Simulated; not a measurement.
# Sn2Sb2Te: from a guess to a relaxed structure

The task: take a trial cell of Sn2Sb2Te to zero force and stress.

Computed with an electronic-structure code (DFT PBE, scalar-relativistic, plane waves, PAW, unless a step's input says otherwise).

## 1. The starting structure

It takes space group P-3m1 (No. 164, trigonal). Conventional cell: a = 4.450 Å, b = 4.450 Å, c = 10.025 Å, α = 90.00°, β = 90.00°, γ = 120.00°. Sn (site symmetry 3m) is surrounded by 3 Sb at 3.00 Å. Sb (site symmetry 3m) is surrounded by 3 Te at 2.98 Å and 3 Sn at 3.00 Å. Te (site symmetry -3m) is surrounded by 6 Sb at 2.98 Å.

Coordinates:

```
CELL_PARAMETERS angstrom
4.44993 0.00000 0.00000
-2.22497 3.85375 0.00000
0.00000 0.00000 10.02506
ATOMIC_POSITIONS crystal
Sn 0.33333 0.66667 0.19657
Sn 0.66667 0.33333 0.80343
Sb 0.33333 0.66667 0.64988
Sb 0.66667 0.33333 0.35012
Te 0.00000 0.00000 0.50000
```

A structure generator made this guess: random cell by space group and Wyckoff sites (P-3m1, No. 164). Lengths come from tabulated atomic sizes and are only a guess.

## 2. The guess as it stands, on a coarse mesh

Input file input.yaml:

```yaml
crystal:
  lattice:
    - [4.44993238, 0.0, 0.0]
    - [-2.22496619, 3.85375449, 0.0]
    - [0.0, 0.0, 10.02505708]
  atoms:
    - { symbol: Sn, position: [0.33333333, 0.66666667, 0.19656796] }
    - { symbol: Sn, position: [0.66666667, 0.33333333, 0.80343204] }
    - { symbol: Sb, position: [0.33333333, 0.66666667, 0.64988081] }
    - { symbol: Sb, position: [0.66666667, 0.33333333, 0.35011919] }
    - { symbol: Te, position: [0.0, 0.0, 0.5] }
basis:
  ecutwfc: 420
kpoints:
  mp_grid: { grid: [6, 6, 2] }
hamiltonian:
  xc: pbe
scf:
  occupations: { method: gaussian, width: 0.1 }
  lower_state_search: "off"
output:
  forces: true
  stress: true
  eigenvalues: true
```

The run is started by

```bash
$ dft run input.yaml --threads 1 --pin off --max-ram 2560MiB --backend cpu --events-out ev --progress --plain --runs-dir out
```

Output, cut to the lines that bear on the results:

```text
[...]
SCF converged after 8 iterations
Free energy (F): -31995.458210 eV
[...]
E sigma→0 (E₀):  -31995.445966 eV
Entropy (-TS):   -0.024489 eV (-4.898 meV/atom)
Fermi energy:    8.117607 eV
[...]
--- Forces (eV/Å), atoms counted from 1 ---
  atom   1  Sn    -0.00000000    -0.00000000    -0.59909131
  atom   2  Sn    -0.00000000     0.00000000     0.59909131
  atom   3  Sb     0.00000000     0.00000000     0.97444092
  atom   4  Sb    -0.00000000     0.00000000    -0.97444092
  atom   5  Te     0.00000000     0.00000000     0.00000000
[...]
--- Stress (GPa, compression-positive) ---
        4.243001       0.000000      -0.000000
        0.000000       4.243001      -0.000000
       -0.000000      -0.000000       3.798365
  P = ⅓ Tr σ = 4.0948 GPa (40.948 kbar)
--- Band table (eV; the first three rows and the last of 14) ---
[...]
```

Run time: 12 s. Hardware: 1 thread of Intel Xeon at 2.50GHz (Skylake/Cascade Lake), shared host; peak memory 0.48 GiB.

Read-out: pressure 4.1 GPa, largest force 0.97 eV/Å, gap on this mesh none (metal). A cheap, loose relaxation comes first.

## 3. Coarse relaxation

input.yaml: that of step 2 with these lines changed.

```diff
@@ -24 +24,6 @@
   eigenvalues: true
+relax:
+  adjacent_minimum: "off"
+  f_tol: 0.04
+  max_steps: 70
+  cell: { stress_tol: 0.4 }
```

The run is started by

```bash
$ dft run input.yaml --threads 1 --pin off --max-ram 2560MiB --backend cpu --events-out ev --progress --plain --runs-dir out
```

Output:

```text
Warning: RAYON_NUM_THREADS=1 ignored (pool sized by the plan → 1); use --threads N
Engine: dft, x86_64-unknown-linux-gnu
Pseudopotentials: kind: paw
Pseudopotential: Sn, paw, valence charge 14, recommended cutoff 420 eV (normal), Sn.paw
Pseudopotential: Sb, paw, valence charge 15, recommended cutoff 420 eV (normal), Sb.paw
Pseudopotential: Te, paw, valence charge 16, recommended cutoff 420 eV (normal), Te.paw
Functional definition: PBE
  parameter kappa = 0.804
  parameter beta = 0.06672455060314922
  exchange = pbe_x(kappa = kappa, mu = beta*pi^2/3)
  correlation = pbe_c(beta = beta)
Crystal: 5 atoms, lattice volume = 171.919 Å³
Basis set: ecut = 420 eV, 3387 PW (Γ), exchange–correlation on 60×60×144 points (8 copies of the dense FFT grid, shifted against one another)
Bands: 45, of which v1, the nominal top of the filled ones, is band 37 counted from 1 (36 counted from 0)
Symmetry: 12 space group operations
Space group: P-3m1 (ITA 164), of the structure as read, at distance tolerance 5.6e-5 Å
k-points: 14 of 72
Non-local potential: Sn, projectors of the file, l = 0: 2, l = 1: 2, l = 2: 2, l = 3: 2
Non-local potential: Sb, projectors of the file, l = 0: 2, l = 1: 2, l = 2: 2, l = 3: 2
Non-local potential: Te, projectors of the file, l = 0: 2, l = 1: 2, l = 2: 2, l = 3: 2
PAW form: soft (Blöchl's): semilocal exchange-correlation on the pseudo side does not see the compensation charge
PAW one-centre angular grid: Sn, 590 points (default); XC on 64 Gauss nodes
PAW one-centre angular grid: Sb, 590 points (default); XC on 64 Gauss nodes
PAW one-centre angular grid: Te, 590 points (default); XC on 64 Gauss nodes
Initial density: superposition of atomic densities (neutral atoms: chi_scale 0, normalization atom), corrected by the library's trained network
Initial wavefunctions: pseudopotential atomic-orbital guess
Functional: x = pbe(κ = 0.804, μ = 0.2195149727645171), c = pbe(β = 0.06672455060314922)
SCF iter   1: F=—  HF=-31995.464630 eV  |F-HF|=—  |Δ(HF+E_count)|=         —  Δρ=2.53e-3  dr2=2.68e-2  ethr=1.77e-3  ⟨swp⟩=8.6  Hψ=2735  notcnv=0
preconditioner: auto → LDOS  [metal: Δε(μ)=0.033 eV  Ē_g=7.850 eV  σ=0.100 eV  W_gap=0.19  n_scr=36 (ndim 8)  ℏωp=13.9 eV  f_vac=0.126  D(μ)=4.85/eV (n_scr^D=36)  β→1.0]
SCF iter   2: F=—  HF=-31995.458983 eV  |F-HF|=—  |Δ(HF+E_count)|=   5.65e-3  Δρ=1.43e-3  dr2=4.61e-3  ethr=3.63e-5  ⟨swp⟩=2.0  Hψ=1208  notcnv=0  defer=1
SCF iter   3: F=—  HF=-31995.458717 eV  |F-HF|=—  |Δ(HF+E_count)|=   2.66e-4  Δρ=8.16e-4  dr2=1.69e-3  ethr=6.24e-6  ⟨swp⟩=2.0  Hψ=1052  notcnv=0  defer=1
SCF iter   4: F=—  HF=-31995.458217 eV  |F-HF|=—  |Δ(HF+E_count)|=   5.01e-4  Δρ=1.96e-4  dr2=7.58e-5  ethr=2.29e-6  ⟨swp⟩=2.0  Hψ=911  notcnv=0  defer=1
SCF iter   5: F=—  HF=-31995.458211 eV  |F-HF|=—  |Δ(HF+E_count)|=   6.08e-6  Δρ=5.66e-5  dr2=1.13e-5  ethr=1.02e-7  ⟨swp⟩=2.0  Hψ=1052  notcnv=0  defer=1
SCF iter   6: F=—  HF=-31995.458210 eV  |F-HF|=—  |Δ(HF+E_count)|=   5.76e-7  Δρ=1.93e-5  dr2=8.22e-7  ethr=1.53e-8  ⟨swp⟩=2.0  Hψ=1001  notcnv=0  defer=1
SCF iter   7: F=—  HF=-31995.458210 eV  |F-HF|=—  |Δ(HF+E_count)|=   3.26e-7  Δρ=7.35e-6  dr2=1.08e-7  ethr=1.11e-9  ⟨swp⟩=2.0  Hψ=1052  notcnv=0  defer=1
SCF iter   8: F=-31995.458210 eV  HF=-31995.458210 eV  |F-HF|=1.51e-9  |Δ(HF+E_count)|=   1.22e-8  Δρ=2.31e-6  dr2=7.86e-9  ethr=1.35e-10  ⟨swp⟩=10.1  Hψ=2741  notcnv=0
SCF 1 converged in 8 iterations: F = -31995.458210 eV  dr2 = 7.86e-9
relax step   1: F+E_penalty+E_count = -31995.45821032 eV  Δ(F+E_penalty+E_count) = +0.000e0 eV  max|allowed force component| = 9.744e-1 eV/Å  Δτ_max = 0.0000 Å  P = +4.095 GPa  Ω = 171.919 Å³  (8 SCF iters, dr2 threshold 1.00e-7 eV, accepted)
Crystal: 5 atoms, lattice volume = 182.322 Å³
Basis set: ecut = 420 eV, 3593 PW (Γ), exchange–correlation on 60×60×144 points (8 copies of the dense FFT grid, shifted against one another)
Initial density: handed on by an earlier stage of this run
Initial wavefunctions: those handed on with the density
iter 1 solved again at ethr=9.98e-5 eV; its pass at ethr=3.10e-3 eV (dr2=7.39e-2 eV) is discarded
SCF iter   1: F=—  HF=-31995.993328 eV  |F-HF|=—  |Δ(HF+E_count)|=         —  Δρ=5.46e-3  dr2=7.12e-2  ethr=9.98e-5  ⟨swp⟩=2.0  Hψ=3393  notcnv=0
preconditioner: auto → LDOS  [metal: Δε(μ)=0.022 eV  Ē_g=7.488 eV  σ=0.100 eV  W_gap=0.12  n_scr=36 (ndim 8)  ℏωp=13.5 eV  f_vac=0.084  D(μ)=7.64/eV (n_scr^D=50)  β→1.0]
SCF iter   2: F=—  HF=-31995.983569 eV  |F-HF|=—  |Δ(HF+E_count)|=   9.76e-3  Δρ=1.94e-3  dr2=1.54e-2  ethr=9.62e-5  ⟨swp⟩=2.6  Hψ=993  notcnv=0
SCF iter   3: F=—  HF=-31995.983291 eV  |F-HF|=—  |Δ(HF+E_count)|=   2.78e-4  Δρ=1.48e-3  dr2=7.26e-3  ethr=2.08e-5  ⟨swp⟩=2.0  Hψ=1099  notcnv=0
SCF iter   4: F=—  HF=-31995.981672 eV  |F-HF|=—  |Δ(HF+E_count)|=   1.62e-3  Δρ=5.43e-4  dr2=2.39e-3  ethr=9.81e-6  ⟨swp⟩=2.0  Hψ=1075  notcnv=0
SCF iter   5: F=—  HF=-31995.981282 eV  |F-HF|=—  |Δ(HF+E_count)|=   3.90e-4  Δρ=1.81e-4  dr2=4.24e-4  ethr=3.23e-6  ⟨swp⟩=2.1  Hψ=851  notcnv=0
SCF iter   6: F=—  HF=-31995.981250 eV  |F-HF|=—  |Δ(HF+E_count)|=   3.11e-5  Δρ=1.21e-4  dr2=4.82e-5  ethr=5.73e-7  ⟨swp⟩=2.7  Hψ=947  notcnv=0
SCF iter   7: F=—  HF=-31995.981236 eV  |F-HF|=—  |Δ(HF+E_count)|=   1.41e-5  Δρ=3.75e-5  dr2=8.28e-6  ethr=6.51e-8  ⟨swp⟩=2.0  Hψ=944  notcnv=0
SCF iter   8: F=-31995.981236 eV  HF=-31995.981236 eV  |F-HF|=6.03e-8  |Δ(HF+E_count)|=   3.20e-7  Δρ=1.19e-5  dr2=2.26e-7  ethr=6.76e-10  ⟨swp⟩=5.6  Hψ=3141  notcnv=0
SCF 2 converged in 8 iterations: F = -31995.981236 eV  dr2 = 2.26e-7
relax step   2: F+E_penalty+E_count = -31995.98123615 eV  Δ(F+E_penalty+E_count) = -5.230e-1 eV  max|allowed force component| = 5.876e-1 eV/Å  Δτ_max = 0.1961 Å  P = -0.255 GPa  Ω = 182.322 Å³  energy of the carried Pulay correction = -1.727e-3 eV  (8 SCF iters, dr2 threshold 5.00e-7 eV, accepted)
Crystal: 5 atoms, lattice volume = 177.384 Å³
Basis set: ecut = 420 eV, 3471 PW (Γ), exchange–correlation on 60×60×144 points (8 copies of the dense FFT grid, shifted against one another)
iter 1 solved again at ethr=1.42e-4 eV; its pass at ethr=3.10e-3 eV (dr2=1.05e-1 eV) is discarded
SCF iter   1: F=—  HF=-31996.290597 eV  |F-HF|=—  |Δ(HF+E_count)|=         —  Δρ=5.35e-3  dr2=1.05e-1  ethr=1.42e-4  ⟨swp⟩=1.8  Hψ=3185  notcnv=0
preconditioner: auto → LDOS  [metal: Δε(μ)=0.026 eV  Ē_g=7.425 eV  σ=0.100 eV  W_gap=0.15  n_scr=36 (ndim 8)  ℏωp=13.7 eV  f_vac=0.039  D(μ)=6.68/eV (n_scr^D=50)  β→1.0]
SCF iter   2: F=—  HF=-31996.279936 eV  |F-HF|=—  |Δ(HF+E_count)|=   1.07e-2  Δρ=2.02e-3  dr2=1.52e-2  ethr=1.42e-4  ⟨swp⟩=2.5  Hψ=985  notcnv=0
SCF iter   3: F=—  HF=-31996.279804 eV  |F-HF|=—  |Δ(HF+E_count)|=   1.31e-4  Δρ=1.66e-3  dr2=1.01e-2  ethr=2.05e-5  ⟨swp⟩=2.0  Hψ=1089  notcnv=0
SCF iter   4: F=—  HF=-31996.277594 eV  |F-HF|=—  |Δ(HF+E_count)|=   2.21e-3  Δρ=3.17e-4  dr2=3.04e-4  ethr=1.36e-5  ⟨swp⟩=2.0  Hψ=1079  notcnv=0
SCF iter   5: F=—  HF=-31996.277586 eV  |F-HF|=—  |Δ(HF+E_count)|=   8.09e-6  Δρ=7.56e-5  dr2=4.04e-5  ethr=4.11e-7  ⟨swp⟩=2.1  Hψ=1077  notcnv=0
SCF iter   6: F=—  HF=-31996.277586 eV  |F-HF|=—  |Δ(HF+E_count)|=   4.38e-7  Δρ=3.53e-5  dr2=5.89e-6  ethr=5.46e-8  ⟨swp⟩=2.6  Hψ=1070  notcnv=0
SCF iter   7: F=—  HF=-31996.277585 eV  |F-HF|=—  |Δ(HF+E_count)|=   6.34e-7  Δρ=1.86e-5  dr2=2.43e-6  ethr=7.96e-9  ⟨swp⟩=2.8  Hψ=1174  notcnv=0
SCF iter   8: F=-31996.277585 eV  HF=-31996.277585 eV  |F-HF|=2.67e-7  |Δ(HF+E_count)|=   4.46e-7  Δρ=8.40e-6  dr2=3.54e-7  ethr=6.76e-10  ⟨swp⟩=5.4  Hψ=2965  notcnv=0
SCF 3 converged in 8 iterations: F = -31996.277585 eV  dr2 = 3.54e-7
relax step   3: F+E_penalty+E_count = -31996.27758452 eV  Δ(F+E_penalty+E_count) = -2.963e-1 eV  max|allowed force component| = 4.097e-1 eV/Å  Δτ_max = 0.1912 Å  P = -1.184 GPa  Ω = 177.384 Å³  energy of the carried Pulay correction = -9.201e-4 eV  (8 SCF iters, dr2 threshold 5.00e-7 eV, accepted)
[... from here on, the SCF cycles and remarks between the steps are left out ...]
relax step   4: F+E_penalty+E_count = -31996.60323310 eV  Δ(F+E_penalty+E_count) = -3.256e-1 eV  max|allowed force component| = 6.184e-1 eV/Å  Δτ_max = 0.1969 Å  P = -1.391 GPa  Ω = 169.251 Å³  energy of the carried Pulay correction = +4.599e-4 eV  (9 SCF iters, dr2 threshold 5.00e-7 eV, accepted)
relax step   5: F+E_penalty+E_count = -31996.91900869 eV  Δ(F+E_penalty+E_count) = -3.158e-1 eV  max|allowed force component| = 7.897e-1 eV/Å  Δτ_max = 0.1954 Å  P = -0.820 GPa  Ω = 160.354 Å³  energy of the carried Pulay correction = +2.047e-3 eV  (7 SCF iters, dr2 threshold 5.00e-7 eV, accepted)
relax step   6: F+E_penalty+E_count = -31997.08061586 eV  Δ(F+E_penalty+E_count) = -1.616e-1 eV  max|allowed force component| = 5.974e-1 eV/Å  Δτ_max = 0.1971 Å  P = +1.267 GPa  Ω = 150.361 Å³  energy of the carried Pulay correction = +3.934e-3 eV  (7 SCF iters, dr2 threshold 5.00e-7 eV, accepted)
relax step   7: F+E_penalty+E_count = -31997.14819755 eV  Δ(F+E_penalty+E_count) = -6.758e-2 eV  max|allowed force component| = 1.177e-1 eV/Å  Δτ_max = 0.1302 Å  P = -0.040 GPa  Ω = 152.622 Å³  energy of the carried Pulay correction = +3.497e-3 eV  (7 SCF iters, dr2 threshold 5.00e-7 eV, accepted)
relax step   8: F+E_penalty+E_count = -31997.15281361 eV  Δ(F+E_penalty+E_count) = -4.616e-3 eV  max|allowed force component| = 4.108e-2 eV/Å  Δτ_max = 0.0252 Å  P = -0.012 GPa  Ω = 152.858 Å³  energy of the carried Pulay correction = +3.452e-3 eV  (6 SCF iters, dr2 threshold 5.00e-7 eV, accepted)
relax step   9: F+E_penalty+E_count = -31997.07958582 eV  Δ(F+E_penalty+E_count) = +7.323e-2 eV  max|allowed force component| = 2.464e-1 eV/Å  Δτ_max = 0.0625 Å  P = -1.928 GPa  Ω = 158.789 Å³  energy of the carried Pulay correction = +2.335e-3 eV  (8 SCF iters, dr2 threshold 1.05e-7 eV, rejected (line search))
relax step  10: F+E_penalty+E_count = -31997.15319823 eV  Δ(F+E_penalty+E_count) = -3.846e-4 eV  max|allowed force component| = 5.152e-3 eV/Å  Δτ_max = 0.0093 Å  P = +0.008 GPa  Ω = 152.703 Å³  energy of the carried Pulay correction = +3.482e-3 eV  (8 SCF iters, accepted)
Initial wavefunctions: pseudopotential atomic-orbital guess (no wavefunctions were taken with the density)
iter 1 solved again at ethr=3.37e-7 eV; its pass at ethr=3.10e-3 eV (dr2=2.49e-4 eV) is discarded
SCF iter   1: F=—  HF=-31997.149995 eV  |F-HF|=—  |Δ(HF+E_count)|=         —  Δρ=1.05e-4  dr2=2.15e-6  ethr=3.37e-7  ⟨swp⟩=3.1  Hψ=4294  notcnv=0
preconditioner: auto → Resta (q_TF=auto, 2.418 Å⁻¹)  ε∞=4.5  [insulator: Δε(μ)=0.130 eV  Ē_g=7.830 eV  σ=0.100 eV  W_gap=0.63  n_scr=36 (ndim 8)  ℏωp=14.7 eV  f_vac=0.003  D(μ)=1.23/eV (n_scr^D=2)  ε∞_Penn≈4.5]
SCF iter   2: F=—  HF=-31997.149999 eV  |F-HF|=—  |Δ(HF+E_count)|=   3.79e-6  Δρ=5.41e-5  dr2=6.21e-7  ethr=2.90e-9  ⟨swp⟩=2.0  Hψ=1149  notcnv=0
SCF iter   3: F=—  HF=-31997.150000 eV  |F-HF|=—  |Δ(HF+E_count)|=   1.85e-6  Δρ=9.46e-6  dr2=2.82e-8  ethr=8.39e-10  ⟨swp⟩=2.9  Hψ=1147  notcnv=0
SCF iter   4: F=-31997.150000 eV  HF=-31997.150000 eV  |F-HF|=1.46e-10  |Δ(HF+E_count)|=   6.26e-8  Δρ=1.22e-6  dr2=1.08e-9  ethr=4.32e-12  ⟨swp⟩=5.9  Hψ=2948  notcnv=0
SCF 11 converged in 4 iterations: F = -31997.150000 eV  dr2 = 1.08e-9
relax step  11: F+E_penalty+E_count = -31997.15000044 eV  Δ(F+E_penalty+E_count) = +3.198e-3 eV  max|allowed force component| = 5.022e-3 eV/Å  Δτ_max = 0.0000 Å  P = +0.001 GPa  Ω = 152.703 Å³  stress off target by 1.47e-2 GPa  SCF on the basis re-selected at this cell (its energy is not comparable with the rows above)  (4 SCF iters)
basis re-selected at this cell: Δ(F+E_penalty+E_count) = +3.198e-3 eV, ΔP = -0.007 GPa vs the last step (what re-selecting the basis moved, of the pressure what is left beyond the Pulay correction that the steps carried, after the strain that the cell walked since its last selection, with what the two solves' SCF thresholds leave and, on support functions, any second-order correction that the steps lacked; it is no measure of the basis error at this ecutwfc). This SCF's stress stands 1.47e-2 GPa from its target on what of the cell is left free (relax.cell.stress_tol is 4.00e-1 GPa) and its largest allowed force component is 5.02e-3 eV/Å (relax.f_tol is 4.00e-2 eV/Å): within both
SCF converged after 4 iterations
Free energy (F): -31997.150000 eV
Harris-Foulkes:  -31997.150000 eV  (|F-HF|=1.46e-10)
Internal energy: -31997.143858 eV  (E = F + TS)
E sigma→0 (E₀):  -31997.146929 eV
Entropy (-TS):   -0.006143 eV (-1.229 meV/atom)
Fermi energy:    9.590698 eV
--- Per-component energies (eV) ---
  E_band       = -795.748016
  E_kinetic    = 964.738100
  E_local      = -6278.304241  (includes V_loc(G=0)·N_el)
  E_nonlocal   = 348.263584
  E_hartree    = 3366.498437
  E_xc         = -1165.353771
  E_vxc        = -487.333668  (∫ρ·V_xc dr)
  E_paw        = -22083.725351  (= ΣΔE_a)
  E_vpaw       = -2076.108947  (= ΣTr[D̂ρ^β])
  E_aug_tail   = -0.000186  (compensation charges beyond the density's cutoff)
  E_ewald      = -7149.260430
  E_smearing   = -0.006143  (= −TS)
  E_closure    = 0.000000  (closes the sum)
  Σ components = -31997.150000   (vs F -31997.150000, Δ=0.00e0)
--- Forces (eV/Å), atoms counted from 1 ---
  atom   1  Sn     0.00000000    -0.00000000     0.00502221
  atom   2  Sn    -0.00000000     0.00000000    -0.00502221
  atom   3  Sb     0.00000000    -0.00000000     0.00347832
  atom   4  Sb    -0.00000000     0.00000000    -0.00347832
  atom   5  Te    -0.00000000     0.00000000     0.00000000
  max |Σ_I F_I| component: 6.94e-18 eV/Å
--- Stress (GPa, compression-positive) ---
       -0.006120       0.000000      -0.000000
        0.000000      -0.006120      -0.000000
        0.000000      -0.000000       0.014713
  P = ⅓ Tr σ = 0.0008 GPa (0.008 kbar)
--- Band table (eV; the first three rows and the last of 14) ---
  k-point 0: bands = ["-27.6895", "-27.6847", "-27.6847", "-27.6779", "-27.6779", "-19.5519", "-19.5516", "-19.5450", "-19.5450", "-19.5448", "-19.5448", "-19.5208", "-19.5208", "-19.5206", "-19.5206", "-11.9220", "-11.9220", "-11.8710", "-11.8710", "-11.8630", "-11.7960", "-11.7960", "-11.7763", "-11.7314", "-11.7314", "-3.1098", "-0.9187", "-0.6410", "2.9112", "4.4404", "7.8512", "7.8512", "8.4716", "8.9799", "8.9799", "9.1166", "10.2677", "10.2677", "11.2071", "11.3343", "11.3343", "11.4188", "12.7426", "12.7426", "14.3105"]
  k-point 1: bands = ["-27.6895", "-27.6847", "-27.6847", "-27.6779", "-27.6779", "-19.5519", "-19.5515", "-19.5449", "-19.5449", "-19.5448", "-19.5448", "-19.5208", "-19.5208", "-19.5206", "-19.5206", "-11.9220", "-11.9220", "-11.8710", "-11.8710", "-11.8630", "-11.7960", "-11.7960", "-11.7763", "-11.7314", "-11.7314", "-3.0696", "-1.4797", "0.4338", "1.6764", "5.7402", "7.4529", "7.8266", "7.8266", "9.3915", "9.3915", "9.5376", "9.5376", "9.9912", "10.1043", "12.1208", "12.1208", "12.3720", "12.3810", "12.3810", "13.5311"]
  k-point 2: bands = ["-27.6893", "-27.6849", "-27.6848", "-27.6779", "-27.6775", "-19.5513", "-19.5510", "-19.5457", "-19.5453", "-19.5451", "-19.5447", "-19.5207", "-19.5206", "-19.5196", "-19.5194", "-11.9204", "-11.9132", "-11.8732", "-11.8636", "-11.8559", "-11.7988", "-11.7979", "-11.7794", "-11.7436", "-11.7317", "-2.8825", "-0.6757", "-0.4338", "2.7692", "4.4570", "6.4610", "7.0863", "7.3349", "8.0752", "8.9109", "9.2820", "9.6674", "10.0086", "10.7696", "11.7856", "12.0099", "12.5763", "12.9301", "13.4308", "14.1123"]
  k-point 13: bands = ["-27.6887", "-27.6851", "-27.6851", "-27.6770", "-27.6770", "-19.5491", "-19.5491", "-19.5473", "-19.5460", "-19.5459", "-19.5459", "-19.5181", "-19.5180", "-19.5180", "-19.5179", "-11.9184", "-11.8518", "-11.8508", "-11.8508", "-11.8361", "-11.8361", "-11.8038", "-11.7915", "-11.7915", "-11.7390", "-1.6042", "0.3991", "0.3991", "2.4434", "2.4434", "4.9186", "5.8498", "5.8498", "6.5033", "6.5033", "7.3566", "7.4122", "11.2775", "11.2775", "12.3430", "12.3643", "12.3643", "13.3960", "15.7710", "15.7710"]
--- Relaxed structure (10 steps of the walk, 9 accepted, 1 SCFs on fresh bases) ---
  F+E_penalty+E_count = -31997.15000044 eV   max|allowed force component| = 5.022e-3 eV/Å   (the final SCF, on the basis selected at the relaxed cell)
  cell:  # Å, volume = 152.7027 Å³
    - [4.278866293876424, -4.110120234459325e-34, -2.311942631883369e-33]
    - [-2.139433146938212, 3.7056069098939557, -1.575393745884118e-32]
    - [-3.588059825783186e-33, -3.0552763456038886e-32, 9.630716708546311]
  atoms:
    - { symbol: Sn, position: [0.33333333333333326, 0.6666666666666665, 0.10312204534890264] }
    - { symbol: Sn, position: [0.6666666666666666, 0.33333333333333326, 0.8968779546510972] }
    - { symbol: Sb, position: [0.33333333333333326, 0.6666666666666665, 0.7079479158660614] }
    - { symbol: Sb, position: [0.6666666666666666, 0.33333333333333326, 0.2920520841339385] }
    - { symbol: Te, position: [2.487838161350683e-33, 1.932382859699499e-34, 0.49999999999999994] }
```

Wall time 3 min (1 thread of Intel Xeon at 2.50GHz (Skylake/Cascade Lake), shared host); peak memory 0.51 GiB.

Relaxation path:

```csv
step,energy from step 1 (eV/cell),largest force component (eV/Å),pressure (GPa),volume (Å³)
1,0.0000,0.9744,4.09,171.92
2,-0.5230,0.5876,-0.25,182.32
3,-0.8194,0.4097,-1.18,177.38
4,-1.1450,0.6184,-1.39,169.25
5,-1.4608,0.7897,-0.82,160.35
6,-1.6224,0.5974,1.27,150.36
7,-1.6900,0.1177,-0.04,152.62
8,-1.6946,0.0411,-0.01,152.86
9,-1.6214,0.2464,-1.93,158.79
10,-1.6950,0.0052,0.01,152.70
11,-1.6918,0.0050,0.00,152.70
```

Step 1 is the start. Step 11 repeats the geometry before it on a plane-wave basis chosen anew for that cell, so its energy need not be comparable with the rows above. Step 9 was tried and not accepted.

|  | before | after | change |
| --- | --- | --- | --- |
| a (Å) | 4.450 | 4.279 | -3.8 % |
| b (Å) | 4.450 | 4.279 | -3.8 % |
| c (Å) | 10.025 | 9.631 | -3.9 % |
| volume (Å³/atom) | 34.38 | 30.54 | -11.2 % |
| shortest distance (Å) | 2.976 | 3.068 | +3.1 % |
| space group (0.01 Å) | P-3m1 | P-3m1 | same |

The run keeps the 12 symmetry operations of the start, so it could not have lowered the symmetry.

(Continued in part 2 of 2.)
